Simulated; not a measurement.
# Ge: what a guessed cell relaxes into

The task: take a trial cell of Ge to zero force and stress.

Method: DFT PBE, scalar-relativistic, plane waves, PAW.

## 1. The structure to begin with

It takes space group P4_322 (No. 95, tetragonal). Conventional cell: a = 8.623 Å, b = 8.623 Å, c = 4.069 Å, α = 90.00°, β = 90.00°, γ = 90.00°. Ge (site symmetry 2) is surrounded by 3 Ge at 2.30 to 2.32 Å. Around Ge (site symmetry 2) lie 3 Ge at 2.29 to 2.30 Å.

As a file:

```xyz
8
Lattice="8.6230 0.0000 0.0000 0.0000 8.6230 0.0000 0.0000 0.0000 4.0686" Properties=species:S:1:pos:R:3 pbc="T T T"
Ge    4.3115    8.0627    0.0000
Ge    4.3115    0.5603    2.0343
Ge    0.5603    4.3115    3.0515
Ge    8.0627    4.3115    1.0172
Ge    4.3115    5.7586    0.0000
Ge    4.3115    2.8644    2.0343
Ge    2.8644    4.3115    3.0515
Ge    5.7586    4.3115    1.0172
```

Recipe of the guess: 3-connected net of one element (P4_322, No. 95). The dimensions are guesses.

## 2. The guess as it stands, on a coarse mesh

Input file input.yaml:

```yaml
crystal:
  lattice:
    - [8.62303015, 0.0, 0.0]
    - [0.0, 8.62303015, 0.0]
    - [0.0, 0.0, 4.06862371]
  atoms:
    - { symbol: Ge, position: [0.5, 0.93502305, 0.0] }
    - { symbol: Ge, position: [0.5, 0.06497695, 0.5] }
    - { symbol: Ge, position: [0.06497695, 0.5, 0.75] }
    - { symbol: Ge, position: [0.93502305, 0.5, 0.25] }
    - { symbol: Ge, position: [0.5, 0.66782001, 0.0] }
    - { symbol: Ge, position: [0.5, 0.33217999, 0.5] }
    - { symbol: Ge, position: [0.33217999, 0.5, 0.75] }
    - { symbol: Ge, position: [0.66782001, 0.5, 0.25] }
basis:
  ecutwfc: 420
kpoints:
  mp_grid: { grid: [2, 2, 4] }
hamiltonian:
  xc: pbe
scf:
  occupations: { method: gaussian, width: 0.1 }
  lower_state_search: "off"
output:
  forces: true
  stress: true
  eigenvalues: true
```

Command:

```sh
> dft run input.yaml --threads 1 --pin off --max-ram 2560MiB --backend cpu --events-out ev --progress --plain --runs-dir out
```

What it wrote (excerpt; [...] marks lines left out):

```text
[...]
SCF converged after 7 iterations
Free energy (F): -34353.612433 eV
[...]
E sigma→0 (E₀):  -34353.599724 eV
Entropy (-TS):   -0.025418 eV (-3.177 meV/atom)
Fermi energy:    3.253265 eV
[...]
--- Forces (eV/Å), atoms counted from 1 ---
  atom   1  Ge     0.00000000     0.44086144     0.00000000
  atom   2  Ge     0.00000000    -0.44086144    -0.00000000
  atom   3  Ge    -0.44086144     0.00000000     0.00000000
  atom   4  Ge     0.44086144     0.00000000     0.00000000
  atom   5  Ge     0.00000000     0.40399640    -0.00000000
  atom   6  Ge     0.00000000    -0.40399640     0.00000000
  atom   7  Ge    -0.40399640     0.00000000     0.00000000
  atom   8  Ge     0.40399640    -0.00000000     0.00000000
[...]
--- Stress (GPa, compression-positive) ---
        5.704330       0.000000       0.000000
        0.000000       5.704330       0.000000
        0.000000      -0.000000       3.835156
  P = ⅓ Tr σ = 5.0813 GPa (50.813 kbar)
--- Band table (eV; the first three rows and the last of 9) ---
[...]
```

It took 12 s on 1 thread of Arm Neoverse V1, shared host; peak memory 0.48 GiB.

Read-out: pressure 5.1 GPa, largest force 0.44 eV/Å, gap on this mesh none (metal). A cheap, loose relaxation comes first.

[end of part 1 of 4]
